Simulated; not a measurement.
# HfPb2: a trial structure relaxed, part 2 of 3

Where does HfPb2 go from the start given, cubic Laves (C15) type (Fd-3m, No. 227)?

DFT PBE, scalar-relativistic, plane waves, PAW. Earlier steps stand in the parts before.

## (3) The relaxation (candidate A)

The input, input.yaml:

```yaml
crystal:
  lattice:
    - [0.0, 4.3439539485, 4.3439539485]
    - [4.3439539485, 0.0, 4.3439539485]
    - [4.3439539485, 4.3439539485, 0.0]
  atoms:
    - { symbol: Hf, position: [0.0, 0.0, 0.0] }
    - { symbol: Hf, position: [0.25, 0.25, 0.25] }
    - { symbol: Pb, position: [0.625, 0.625, 0.625] }
    - { symbol: Pb, position: [0.125, 0.625, 0.625] }
    - { symbol: Pb, position: [0.625, 0.625, 0.125] }
    - { symbol: Pb, position: [0.625, 0.125, 0.625] }
basis:
  ecutwfc: 420
kpoints:
  mp_grid: { grid: [8, 8, 8] }
hamiltonian:
  xc: pbe
scf:
  occupations: { method: gaussian, width: 0.1 }
output:
  forces: true
  stress: true
  eigenvalues: true
relax:
  adjacent_minimum: "off"
  f_tol: 0.01
  max_steps: 80
  cell: { stress_tol: 0.05 }
```

The run is started by

```sh
dft run input.yaml --threads 1 --pin off --max-ram 2560MiB --backend cpu --events-out ev --progress --plain --runs-dir out
```

The log of the run:

```text
Warning: RAYON_NUM_THREADS=1 ignored (pool sized by the plan → 1); use --threads N
Engine: dft, aarch64-unknown-linux-gnu
Pseudopotentials: kind: paw
Pseudopotential: Hf, paw, valence charge 26, recommended cutoff 420 eV (normal), Hf.paw
Pseudopotential: Pb, paw, valence charge 14, recommended cutoff 420 eV (normal), Pb.paw
Functional definition: PBE
  parameter kappa = 0.804
  parameter beta = 0.06672455060314922
  exchange = pbe_x(kappa = kappa, mu = beta*pi^2/3)
  correlation = pbe_c(beta = beta)
Crystal: 6 atoms, lattice volume = 163.940 Å³
Basis set: ecut = 420 eV, 3143 PW (Γ), exchange–correlation on 90×90×90 points (8 copies of the dense FFT grid, shifted against one another)
Bands: 65, of which v1, the nominal top of the filled ones, is band 54 counted from 1 (53 counted from 0)
Symmetry: 48 space group operations
Space group: Fd-3m (ITA 227), of the structure as read, at distance tolerance 5.5e-5 Å
k-points: 29 of 512
Non-local potential: Hf, projectors of the file, l = 0: 3, l = 1: 2, l = 2: 2, l = 3: 3
Non-local potential: Pb, projectors of the file, l = 0: 2, l = 1: 2, l = 2: 2, l = 3: 2
PAW form: soft (Blöchl's): semilocal exchange-correlation on the pseudo side does not see the compensation charge
PAW one-centre angular grid: Hf, 590 points (default); XC on 64 Gauss nodes
PAW one-centre angular grid: Pb, 590 points (default); XC on 64 Gauss nodes
Initial density: superposition of atomic densities (neutral atoms: chi_scale 0, normalization atom), corrected by the library's trained network
Initial wavefunctions: pseudopotential atomic-orbital guess
Functional: x = pbe(κ = 0.804, μ = 0.2195149727645171), c = pbe(β = 0.06672455060314922)
SCF iter   1: F=—  HF=-79064.280546 eV  |F-HF|=—  |Δ(HF+E_count)|=         —  Δρ=2.69e-3  dr2=2.28e-2  ethr=1.77e-3  ⟨swp⟩=7.3  Hψ=7126  notcnv=0
preconditioner: auto → Kerker (q_TF=auto, 2.545 Å⁻¹)  [metal: Δε(μ)=0.008 eV  Ē_g=14.473 eV  σ=0.100 eV  W_gap=0.04  n_scr=58 (ndim 8)  ℏωp=27.8 eV  f_vac=0.000  D(μ)=5.57/eV (n_scr^D=50)]
SCF iter   2: F=—  HF=-79064.280037 eV  |F-HF|=—  |Δ(HF+E_count)|=   5.09e-4  Δρ=1.71e-3  dr2=7.72e-3  ethr=2.12e-5  ⟨swp⟩=2.4  Hψ=3361  notcnv=0
SCF iter   3: F=—  HF=-79064.279049 eV  |F-HF|=—  |Δ(HF+E_count)|=   9.89e-4  Δρ=3.02e-4  dr2=2.45e-4  ethr=7.15e-6  ⟨swp⟩=2.0  Hψ=2565  notcnv=0
SCF iter   4: F=—  HF=-79064.278833 eV  |F-HF|=—  |Δ(HF+E_count)|=   2.16e-4  Δρ=1.39e-4  dr2=3.51e-5  ethr=2.27e-7  ⟨swp⟩=2.0  Hψ=3386  notcnv=0
SCF iter   5: F=—  HF=-79064.278930 eV  |F-HF|=—  |Δ(HF+E_count)|=   9.70e-5  Δρ=7.91e-5  dr2=1.32e-5  ethr=3.25e-8  ⟨swp⟩=2.0  Hψ=2326  notcnv=0
SCF iter   6: F=—  HF=-79064.278928 eV  |F-HF|=—  |Δ(HF+E_count)|=   1.35e-6  Δρ=2.79e-5  dr2=1.91e-6  ethr=1.22e-8  ⟨swp⟩=2.0  Hψ=3116  notcnv=0
SCF iter   7: F=—  HF=-79064.278928 eV  |F-HF|=—  |Δ(HF+E_count)|=   2.13e-7  Δρ=6.72e-6  dr2=1.25e-7  ethr=1.77e-9  ⟨swp⟩=2.9  Hψ=3375  notcnv=0
SCF iter   8: F=-79064.278928 eV  HF=-79064.278928 eV  |F-HF|=1.37e-9  |Δ(HF+E_count)|=   3.71e-8  Δρ=9.39e-7  dr2=2.72e-9  ethr=9.26e-11  ⟨swp⟩=9.9  Hψ=7793  notcnv=0
SCF 1 converged in 8 iterations: F = -79064.278928 eV  dr2 = 2.72e-9
relax step   1: F+E_penalty+E_count = -79064.27892805 eV  Δ(F+E_penalty+E_count) = +0.000e0 eV  max|allowed force component| = 9.637e-18 eV/Å  Δτ_max = 0.0000 Å  P = +3.092 GPa  Ω = 163.940 Å³  (8 SCF iters, dr2 threshold 1.00e-7 eV, accepted)
Crystal: 6 atoms, lattice volume = 176.884 Å³
Basis set: ecut = 420 eV, 3479 PW (Γ), exchange–correlation on 90×90×90 points (8 copies of the dense FFT grid, shifted against one another)
Initial density: handed on by an earlier stage of this run
Initial wavefunctions: those handed on with the density
iter 1 solved again at ethr=5.73e-4 eV; its pass at ethr=3.10e-3 eV (dr2=6.18e-1 eV) is discarded
SCF iter   1: F=—  HF=-79064.434644 eV  |F-HF|=—  |Δ(HF+E_count)|=         —  Δρ=8.73e-3  dr2=6.28e-1  ethr=5.73e-4  ⟨swp⟩=1.0  Hψ=8743  notcnv=0
preconditioner: auto → Kerker (q_TF=auto, 2.513 Å⁻¹)  [metal: Δε(μ)=0.019 eV  Ē_g=14.376 eV  σ=0.100 eV  W_gap=0.11  n_scr=58 (ndim 8)  ℏωp=26.8 eV  f_vac=0.000  D(μ)=5.95/eV (n_scr^D=58)]
SCF iter   2: F=—  HF=-79064.365094 eV  |F-HF|=—  |Δ(HF+E_count)|=   6.95e-2  Δρ=5.11e-3  dr2=2.24e-1  ethr=5.73e-4  ⟨swp⟩=1.3  Hψ=1895  notcnv=0
SCF iter   3: F=—  HF=-79064.328070 eV  |F-HF|=—  |Δ(HF+E_count)|=   3.70e-2  Δρ=6.08e-4  dr2=1.31e-3  ethr=2.07e-4  ⟨swp⟩=2.3  Hψ=2465  notcnv=0  defer=1
SCF iter   4: F=—  HF=-79064.327775 eV  |F-HF|=—  |Δ(HF+E_count)|=   2.95e-4  Δρ=6.83e-4  dr2=6.40e-4  ethr=1.21e-6  ⟨swp⟩=3.0  Hψ=4118  notcnv=0  defer=2
SCF iter   5: F=—  HF=-79064.327304 eV  |F-HF|=—  |Δ(HF+E_count)|=   4.71e-4  Δρ=3.06e-4  dr2=1.40e-4  ethr=5.92e-7  ⟨swp⟩=2.0  Hψ=3355  notcnv=0  defer=2
SCF iter   6: F=—  HF=-79064.327324 eV  |F-HF|=—  |Δ(HF+E_count)|=   1.96e-5  Δρ=7.65e-5  dr2=1.20e-5  ethr=1.29e-7  ⟨swp⟩=2.0  Hψ=3412  notcnv=0  defer=2
SCF iter   7: F=—  HF=-79064.327315 eV  |F-HF|=—  |Δ(HF+E_count)|=   8.59e-6  Δρ=2.04e-5  dr2=8.10e-7  ethr=1.11e-8  ⟨swp⟩=2.0  Hψ=3414  notcnv=0  defer=2
SCF iter   8: F=-79064.327314 eV  HF=-79064.327314 eV  |F-HF|=1.51e-9  |Δ(HF+E_count)|=   5.55e-7  Δρ=3.22e-6  dr2=2.16e-8  ethr=5.56e-10  ⟨swp⟩=8.8  Hψ=9000  notcnv=0
SCF 2 converged in 8 iterations: F = -79064.327314 eV  dr2 = 2.16e-8
relax step   2: F+E_penalty+E_count = -79064.32731436 eV  Δ(F+E_penalty+E_count) = -4.839e-2 eV  max|allowed force component| = 2.573e-17 eV/Å  Δτ_max = 0.0000 Å  P = -1.524 GPa  Ω = 176.884 Å³  energy of the carried Pulay correction = -1.863e-3 eV  (8 SCF iters, dr2 threshold 6.00e-7 eV, accepted)
Crystal: 6 atoms, lattice volume = 172.391 Å³
Basis set: ecut = 420 eV, 3383 PW (Γ), exchange–correlation on 90×90×90 points (8 copies of the dense FFT grid, shifted against one another)
iter 1 solved again at ethr=5.83e-5 eV; its pass at ethr=3.10e-3 eV (dr2=6.30e-2 eV) is discarded
SCF iter   1: F=—  HF=-79064.362208 eV  |F-HF|=—  |Δ(HF+E_count)|=         —  Δρ=2.79e-3  dr2=6.09e-2  ethr=5.83e-5  ⟨swp⟩=1.1  Hψ=8648  notcnv=0
preconditioner: auto → Kerker (q_TF=auto, 2.524 Å⁻¹)  [metal: Δε(μ)=0.009 eV  Ē_g=14.275 eV  σ=0.100 eV  W_gap=0.05  n_scr=58 (ndim 8)  ℏωp=27.1 eV  f_vac=0.000  D(μ)=6.31/eV (n_scr^D=58)]
SCF iter   2: F=—  HF=-79064.355426 eV  |F-HF|=—  |Δ(HF+E_count)|=   6.78e-3  Δρ=1.63e-3  dr2=2.17e-2  ethr=5.64e-5  ⟨swp⟩=1.2  Hψ=1893  notcnv=0
SCF iter   3: F=—  HF=-79064.352135 eV  |F-HF|=—  |Δ(HF+E_count)|=   3.29e-3  Δρ=3.51e-4  dr2=4.35e-4  ethr=2.01e-5  ⟨swp⟩=2.0  Hψ=2642  notcnv=0
SCF iter   4: F=—  HF=-79064.351703 eV  |F-HF|=—  |Δ(HF+E_count)|=   4.32e-4  Δρ=1.65e-4  dr2=4.38e-5  ethr=4.02e-7  ⟨swp⟩=2.0  Hψ=3463  notcnv=0
SCF iter   5: F=—  HF=-79064.351722 eV  |F-HF|=—  |Δ(HF+E_count)|=   1.83e-5  Δρ=5.63e-5  dr2=5.38e-6  ethr=4.05e-8  ⟨swp⟩=2.0  Hψ=3456  notcnv=0
SCF iter   6: F=-79064.351720 eV  HF=-79064.351720 eV  |F-HF|=3.58e-8  |Δ(HF+E_count)|=   1.45e-6  Δρ=1.24e-5  dr2=3.15e-7  ethr=5.56e-10  ⟨swp⟩=5.7  Hψ=9833  notcnv=0
SCF 3 converged in 6 iterations: F = -79064.351720 eV  dr2 = 3.15e-7
relax step   3: F+E_penalty+E_count = -79064.35172024 eV  Δ(F+E_penalty+E_count) = -2.441e-2 eV  max|allowed force component| = 1.812e-17 eV/Å  Δτ_max = 0.0000 Å  P = -0.137 GPa  Ω = 172.391 Å³  energy of the carried Pulay correction = -1.232e-3 eV  (6 SCF iters, dr2 threshold 6.00e-7 eV, accepted)
Crystal: 6 atoms, lattice volume = 171.958 Å³
iter 1 solved again at ethr=5.41e-7 eV; its pass at ethr=3.10e-3 eV (dr2=5.84e-4 eV) is discarded
SCF iter   1: F=—  HF=-79064.351951 eV  |F-HF|=—  |Δ(HF+E_count)|=         —  Δρ=2.77e-4  dr2=6.11e-4  ethr=5.41e-7  ⟨swp⟩=2.1  Hψ=8155  notcnv=0
preconditioner: auto → Kerker (q_TF=auto, 2.525 Å⁻¹)  [metal: Δε(μ)=0.004 eV  Ē_g=14.315 eV  σ=0.100 eV  W_gap=0.02  n_scr=58 (ndim 8)  ℏωp=27.2 eV  f_vac=0.000  D(μ)=6.04/eV (n_scr^D=58)]
SCF iter   2: F=—  HF=-79064.351897 eV  |F-HF|=—  |Δ(HF+E_count)|=   5.47e-5  Δρ=1.61e-4  dr2=2.17e-4  ethr=5.41e-7  ⟨swp⟩=1.3  Hψ=1897  notcnv=0
SCF iter   3: F=—  HF=-79064.351867 eV  |F-HF|=—  |Δ(HF+E_count)|=   2.92e-5  Δρ=3.69e-5  dr2=5.09e-6  ethr=2.01e-7  ⟨swp⟩=2.0  Hψ=2640  notcnv=0
SCF iter   4: F=—  HF=-79064.351958 eV  |F-HF|=—  |Δ(HF+E_count)|=   9.01e-5  Δρ=1.66e-5  dr2=6.32e-7  ethr=4.71e-9  ⟨swp⟩=2.0  Hψ=3458  notcnv=0
SCF iter   5: F=—  HF=-79064.351958 eV  |F-HF|=—  |Δ(HF+E_count)|=   1.90e-7  Δρ=6.67e-6  dr2=7.54e-8  ethr=5.86e-10  ⟨swp⟩=2.0  Hψ=3454  notcnv=0
SCF iter   6: F=-79064.351958 eV  HF=-79064.351958 eV  |F-HF|=2.69e-9  |Δ(HF+E_count)|=   2.11e-8  Δρ=1.39e-6  dr2=4.19e-9  ethr=4.36e-11  ⟨swp⟩=6.2  Hψ=7507  notcnv=0
SCF 4 converged in 6 iterations: F = -79064.351958 eV  dr2 = 4.19e-9
relax step   4: F+E_penalty+E_count = -79064.35195767 eV  Δ(F+E_penalty+E_count) = -2.374e-4 eV  max|allowed force component| = 3.200e-17 eV/Å  Δτ_max = 0.0000 Å  P = +0.007 GPa  Ω = 171.958 Å³  energy of the carried Pulay correction = -1.171e-3 eV  (6 SCF iters, dr2 threshold 4.71e-8 eV, accepted)
Initial wavefunctions: pseudopotential atomic-orbital guess (no wavefunctions were taken with the density)
iter 1 solved again at ethr=2.16e-8 eV; its pass at ethr=3.10e-3 eV (dr2=2.33e-5 eV) is discarded
SCF iter   1: F=—  HF=-79064.353032 eV  |F-HF|=—  |Δ(HF+E_count)|=         —  Δρ=7.17e-5  dr2=1.45e-6  ethr=2.16e-8  ⟨swp⟩=4.4  Hψ=12929  notcnv=0
preconditioner: auto → Kerker (q_TF=auto, 2.525 Å⁻¹)  [metal: Δε(μ)=0.004 eV  Ē_g=14.319 eV  σ=0.100 eV  W_gap=0.02  n_scr=58 (ndim 8)  ℏωp=27.2 eV  f_vac=0.000  D(μ)=6.02/eV (n_scr^D=58)]
SCF iter   2: F=—  HF=-79064.353132 eV  |F-HF|=—  |Δ(HF+E_count)|=   1.00e-4  Δρ=3.87e-5  dr2=5.85e-7  ethr=1.34e-9  ⟨swp⟩=2.8  Hψ=3526  notcnv=0
SCF iter   3: F=—  HF=-79064.353133 eV  |F-HF|=—  |Δ(HF+E_count)|=   1.30e-6  Δρ=1.97e-5  dr2=1.14e-7  ethr=5.41e-10  ⟨swp⟩=2.0  Hψ=3379  notcnv=0
SCF iter   4: F=—  HF=-79064.353133 eV  |F-HF|=—  |Δ(HF+E_count)|=   4.74e-7  Δρ=2.98e-6  dr2=7.06e-9  ethr=1.06e-10  ⟨swp⟩=3.0  Hψ=3813  notcnv=0
SCF iter   5: F=—  HF=-79064.353133 eV  |F-HF|=—  |Δ(HF+E_count)|=   2.87e-9  Δρ=2.98e-7  dr2=1.70e-10  ethr=6.54e-12  ⟨swp⟩=2.0  Hψ=3457  notcnv=0
SCF iter   6: F=-79064.353133 eV  HF=-79064.353133 eV  |F-HF|=4.37e-11  |Δ(HF+E_count)|=  4.37e-11  Δρ=7.74e-8  dr2=8.73e-12  ethr=1.00e-12  ⟨swp⟩=7.0  Hψ=8032  notcnv=0
SCF 5 converged in 6 iterations: F = -79064.353133 eV  dr2 = 8.73e-12
relax step   5: F+E_penalty+E_count = -79064.35313342 eV  Δ(F+E_penalty+E_count) = -1.176e-3 eV  max|allowed force component| = 1.484e-17 eV/Å  Δτ_max = 0.0000 Å  P = +0.006 GPa  Ω = 171.958 Å³  stress off target by 6.22e-3 GPa  SCF on the basis re-selected at this cell (its energy is not comparable with the rows above)  (6 SCF iters)
basis re-selected at this cell: Δ(F+E_penalty+E_count) = -1.176e-3 eV, ΔP = -0.001 GPa vs the last step (what re-selecting the basis moved, of the pressure what is left beyond the Pulay correction that the steps carried, after the strain that the cell walked since its last selection, with what the two solves' SCF thresholds leave and, on support functions, any second-order correction that the steps lacked; it is no measure of the basis error at this ecutwfc). This SCF's stress stands 6.22e-3 GPa from its target on what of the cell is left free (relax.cell.stress_tol is 5.00e-2 GPa) and its largest allowed force component is 1.48e-17 eV/Å (relax.f_tol is 1.00e-2 eV/Å): within both
SCF converged after 6 iterations
Free energy (F): -79064.353133 eV
Harris-Foulkes:  -79064.353133 eV  (|F-HF|=4.37e-11)
Internal energy: -79064.323059 eV  (E = F + TS)
E sigma→0 (E₀):  -79064.338096 eV
Entropy (-TS):   -0.030075 eV (-5.012 meV/atom)
Fermi energy:    13.036834 eV
--- Per-component energies (eV) ---
  E_band       = -383.553340
  E_kinetic    = 1995.974551
  E_local      = -16383.696080  (includes V_loc(G=0)·N_el)
  E_nonlocal   = -1092.544212
  E_hartree    = 7320.568301
  E_xc         = -1478.060429
  E_vxc        = -1055.872700  (∫ρ·V_xc dr)
  E_paw        = -55475.961851  (= ΣΔE_a)
  E_vpaw       = 1511.447948  (= ΣTr[D̂ρ^β])
  E_aug_tail   = 0.000185  (compensation charges beyond the density's cutoff)
  E_ewald      = -13950.603523
  E_smearing   = -0.030075  (= −TS)
  E_closure    = 0.000000  (closes the sum)
  Σ components = -79064.353133   (vs F -79064.353133, Δ=0.00e0)
--- Forces (eV/Å), atoms counted from 1 ---
  atom   1  Hf    -0.00000000    -0.00000000    -0.00000000
  atom   2  Hf     0.00000000     0.00000000     0.00000000
  atom   3  Pb    -0.00000000     0.00000000     0.00000000
  atom   4  Pb     0.00000000     0.00000000    -0.00000000
  atom   5  Pb    -0.00000000    -0.00000000    -0.00000000
  atom   6  Pb    -0.00000000     0.00000000     0.00000000
  max |Σ_I F_I| component: 9.25e-18 eV/Å
--- Stress (GPa, compression-positive) ---
        0.006225       0.000000      -0.000000
       -0.000000       0.006225       0.000000
       -0.000000       0.000000       0.006225
  P = ⅓ Tr σ = 0.0062 GPa (0.062 kbar)
--- Band table (eV; the first three rows and the last of 29) ---
  k-point 0: bands = ["-50.4059", "-50.4036", "-18.9626", "-18.9626", "-18.9626", "-18.9341", "-18.9341", "-18.9341", "-4.6000", "-4.3175", "-4.3175", "-4.3175", "-4.2612", "-4.2612", "-3.9212", "-3.9212", "-3.9212", "-3.7251", "-3.7251", "-3.7251", "-3.7176", "-3.7176", "-3.7176", "-3.7043", "-3.7043", "-3.4705", "-3.4705", "-3.4705", "-0.3962", "-0.3962", "-0.3962", "-0.3935", "-0.3935", "-0.3935", "-0.3872", "-0.3872", "-0.3872", "-0.3821", "-0.3821", "-0.3821", "-0.3773", "-0.3688", "1.1996", "6.1843", "6.1843", "6.1843", "7.8958", "9.6315", "9.6315", "9.6315", "10.4968", "10.4968", "11.1333", "13.3133", "13.3133", "13.3133", "14.8149", "14.8149", "14.8741", "15.7859", "15.7859", "15.7859", "15.7873", "15.7873", "15.7873"]
  k-point 1: bands = ["-50.4059", "-50.4037", "-18.9630", "-18.9630", "-18.9623", "-18.9344", "-18.9337", "-18.9337", "-4.5780", "-4.3105", "-4.3029", "-4.3029", "-4.2466", "-4.2466", "-3.9213", "-3.9144", "-3.9144", "-3.7446", "-3.7325", "-3.7325", "-3.7252", "-3.7193", "-3.7193", "-3.7077", "-3.7077", "-3.4983", "-3.4983", "-3.4705", "-0.3962", "-0.3962", "-0.3962", "-0.3937", "-0.3935", "-0.3935", "-0.3871", "-0.3870", "-0.3870", "-0.3823", "-0.3823", "-0.3822", "-0.3770", "-0.3689", "1.2760", "5.5839", "6.1205", "6.1205", "8.3980", "9.5554", "9.7633", "9.7633", "10.6018", "10.6018", "11.6610", "13.0401", "13.2731", "13.2731", "14.7033", "14.7490", "14.7490", "15.2973", "15.2973", "15.3987", "15.9807", "15.9807", "16.8184"]
  k-point 2: bands = ["-50.4057", "-50.4038", "-18.9638", "-18.9638", "-18.9615", "-18.9353", "-18.9329", "-18.9329", "-4.5236", "-4.2846", "-4.2836", "-4.2836", "-4.1839", "-4.1839", "-3.9217", "-3.8950", "-3.8950", "-3.8201", "-3.7624", "-3.7624", "-3.7256", "-3.7250", "-3.7250", "-3.7109", "-3.7109", "-3.5715", "-3.5715", "-3.4705", "-0.3961", "-0.3961", "-0.3961", "-0.3941", "-0.3935", "-0.3935", "-0.3870", "-0.3865", "-0.3865", "-0.3829", "-0.3829", "-0.3823", "-0.3761", "-0.3694", "1.4965", "4.6417", "5.9826", "5.9826", "8.5708", "10.0193", "10.0193", "10.2280", "10.9636", "10.9636", "12.4324", "12.7012", "13.1496", "13.1496", "14.4968", "14.4968", "14.6591", "14.9227", "14.9227", "15.4662", "15.9941", "15.9941", "17.0769"]
  k-point 28: bands = ["-50.4048", "-50.4048", "-18.9674", "-18.9674", "-18.9484", "-18.9484", "-18.9294", "-18.9294", "-4.2500", "-4.2500", "-4.2185", "-4.2185", "-4.0135", "-4.0135", "-3.9692", "-3.9692", "-3.8576", "-3.8576", "-3.8499", "-3.8499", "-3.7690", "-3.7690", "-3.7261", "-3.7261", "-3.7187", "-3.7187", "-3.6535", "-3.6535", "-0.3957", "-0.3957", "-0.3950", "-0.3950", "-0.3940", "-0.3940", "-0.3857", "-0.3857", "-0.3846", "-0.3846", "-0.3837", "-0.3837", "-0.3723", "-0.3723", "2.7605", "2.7605", "5.3341", "5.3341", "9.7547", "9.7547", "10.6516", "10.6516", "12.5521", "12.5521", "12.6417", "12.6417", "13.2891", "13.2891", "13.9305", "13.9305", "15.0455", "15.0455", "15.4176", "15.4176", "15.5267", "15.5267", "16.8413"]
--- Relaxed structure (4 steps of the walk, 4 accepted, 1 SCFs on fresh bases) ---
  F+E_penalty+E_count = -79064.35313342 eV   max|allowed force component| = 1.484e-17 eV/Å   (the final SCF, on the basis selected at the relaxed cell)
  cell:  # Å, volume = 171.9584 Å³
    - [-4.677392295822125e-34, 4.413649237446247, 4.413649237446247]
    - [4.413649237446247, -5.413832784951563e-35, 4.413649237446247]
    - [4.413649237446247, 4.413649237446247, -8.240171959448344e-35]
  atoms:
    - { symbol: Hf, position: [-7.555039652613049e-34, -3.5170462665389208e-34, 8.156768288245663e-34] }
    - { symbol: Hf, position: [0.24999999999999997, 0.24999999999999997, 0.24999999999999997] }
    - { symbol: Pb, position: [0.6250000000000001, 0.6250000000000001, 0.6250000000000001] }
    - { symbol: Pb, position: [0.12499999999999989, 0.6250000000000001, 0.625] }
    - { symbol: Pb, position: [0.6250000000000001, 0.6250000000000001, 0.12499999999999989] }
    - { symbol: Pb, position: [0.6250000000000001, 0.12499999999999989, 0.625] }
```

Run time: 1.9 min. Hardware: 1 thread of Arm Neoverse V1, shared host; peak memory 0.59 GiB.

Step by step:

| step | energy from step 1 (eV/cell) | largest force component (eV/Å) | pressure (GPa) | volume (Å³) |
| --- | --- | --- | --- | --- |
| 1 | 0.0000 | 0.0000 | 3.09 | 163.94 |
| 2 | -0.0484 | 0.0000 | -1.52 | 176.88 |
| 3 | -0.0728 | 0.0000 | -0.14 | 172.39 |
| 4 | -0.0730 | 0.0000 | 0.01 | 171.96 |
| 5 | -0.0742 | 0.0000 | 0.01 | 171.96 |

Step 1 is the start. Step 5 repeats the geometry before it on a plane-wave basis chosen anew for that cell, so its energy need not be comparable with the rows above.

Lengths and angles in the start's conventional setting:

|  | before | after | change |
| --- | --- | --- | --- |
| a (Å) | 8.688 | 8.827 | +1.6 % |
| b (Å) | 8.688 | 8.827 | +1.6 % |
| c (Å) | 8.688 | 8.827 | +1.6 % |
| volume (Å³/atom) | 27.32 | 28.66 | +4.9 % |
| shortest distance (Å) | 3.072 | 3.121 | +1.6 % |
| space group (0.01 Å) | Fd-3m | Fd-3m | same |

Forces and stress were held to the start's 48 operations: a distortion of lower symmetry was not tested.

## (4) Variant: hubbard.sites [{species: Hf, l: d, u_eff: 4.0}], hubbard.double_counting fll, n_extra_bands 32

The input, input.yaml:

```yaml
crystal:
  lattice:
    - [0.0, 4.4136492374, 4.4136492374]
    - [4.4136492374, 0.0, 4.4136492374]
    - [4.4136492374, 4.4136492374, 0.0]
  atoms:
    - { symbol: Hf, position: [0.0, 0.0, 0.0] }
    - { symbol: Hf, position: [0.25, 0.25, 0.25] }
    - { symbol: Pb, position: [0.625, 0.625, 0.625] }
    - { symbol: Pb, position: [0.125, 0.625, 0.625] }
    - { symbol: Pb, position: [0.625, 0.625, 0.125] }
    - { symbol: Pb, position: [0.625, 0.125, 0.625] }
basis:
  ecutwfc: 420
kpoints:
  mp_grid: { grid: [8, 8, 8] }
hamiltonian:
  xc: pbe
  hubbard: { sites: [{ species: Hf, l: d, u_eff: 4.0 }], double_counting: fll }
scf:
  occupations: { method: gaussian, width: 0.1 }
  n_extra_bands: 32
output:
  forces: true
  eigenvalues: true
  stress: true
```

The run is started by

```sh
dft run input.yaml --threads 1 --pin off --max-ram 2560MiB --backend cpu --events-out ev --progress --plain --runs-dir out
```

The log of the run (excerpt; [...] marks lines left out):

```text
Warning: RAYON_NUM_THREADS=1 ignored (pool sized by the plan → 1); use --threads N
Hf: projections on atomic orbitals take those of the free atom [Kr 4d10] 4f14 5s2 5p6 5d2 6s2, of charge +0.00 (hamiltonian.pseudopotentials.projection_atoms); the dataset's partial waves leave at most 4.9e-5 of an orbital's norm unspanned inside its sphere
[...]
  atom   3  Pb     0.00000000    -0.00000000    -0.00000000
  atom   4  Pb     0.00000000     0.00000000     0.00000000
  atom   5  Pb     0.00000000    -0.00000000     0.00000000
  atom   6  Pb     0.00000000     0.00000000    -0.00000000
[...]
--- Stress (GPa, compression-positive) ---
        2.133422       0.000000       0.000000
        0.000000       2.133422       0.000000
        0.000000      -0.000000       2.133422
  P = ⅓ Tr σ = 2.1334 GPa (21.334 kbar)
--- Band table (eV; the first three rows and the last of 29) ---
[...]
Occupation matrices written to <dir>
```

Run time: 40 s. Hardware: 1 thread of Arm Neoverse V1, shared host; peak memory 0.81 GiB.

```
    run     ending                                        energy change  pressure (GPa)  gap (eV)  force (eV/Å)  cycles     time
 step 3  converged                                                    0             0.0      0.00          0.00       -  1.9 min
variant  converged  +1.22 eV/atom (U changed: no physical gain or loss)             2.1      0.00          0.00      11     40 s
```

Changing the Hubbard U and band count moves the energy by +1.22 eV/atom, and the pressure goes from 0.0 to 2.1 GPa. The U term adds an energy of its own, so the shift says nothing about which run is better.

(Part 2 of 3 ends here.)
